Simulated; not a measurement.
# Cu3Sb: the cost of one run

Computed with an electronic-structure code (DFT PBEsol, scalar-relativistic, plane waves, PAW, unless a step's input says otherwise).

## Step 1: The system as given

It takes space group Pm-3m (No. 221, cubic). The conventional cell has a = 3.897 Å, b = 3.897 Å, c = 3.897 Å, α = 90.00°, β = 90.00°, γ = 90.00°. Around Cu (site symmetry 4/mmm) lie 8 Cu at 2.76 Å and 4 Sb at 2.76 Å. Sb (site symmetry m-3m) is surrounded by 12 Cu at 2.76 Å.

Structure file:

```
Cu Sb
1.0
     3.89734    0.00000    0.00000
     0.00000    3.89734    0.00000
     0.00000    0.00000    3.89734
Cu Sb
3 1
Cartesian
  1.9487 1.9487 0.0000
  1.9487 0.0000 1.9487
  0.0000 1.9487 1.9487
  0.0000 0.0000 0.0000
```

The structure comes from the Materials Project (structure only).

## Step 2: A change within the space group

The change: strain xx, yy, zz, yz, xz, xy = -1.9, -1.9, -1.9, +0.0, +0.0, +0.0 %.

Input file input.yaml:

```yaml
crystal:
  lattice:
    - [3.822235316, 0.0, 0.0]
    - [0.0, 3.822235316, 0.0]
    - [0.0, 0.0, 3.822235316]
  atoms:
    - { symbol: Cu, position: [0.5, 0.5, 0.0] }
    - { symbol: Cu, position: [0.5, 0.0, 0.5] }
    - { symbol: Cu, position: [0.0, 0.5, 0.5] }
    - { symbol: Sb, position: [0.0, 0.0, 0.0] }
basis:
  ecutwfc: 420
kpoints:
  mp_grid: { grid: [12, 12, 12] }
hamiltonian:
  xc: pbesol
scf:
  occupations: { method: gaussian, width: 0.1 }
output:
  forces: true
  stress: true
  eigenvalues: true
  populations: true
```

On the command line:

```console
$ dft run input.yaml --threads 1 --pin off --max-ram 1331MiB --backend cpu --events-out ev --progress --plain --runs-dir out
```

Q: Estimate wall time and peak memory on 1 thread of an Arm CPU, shared host.

About 18 s, with a peak of 0.42 GiB.
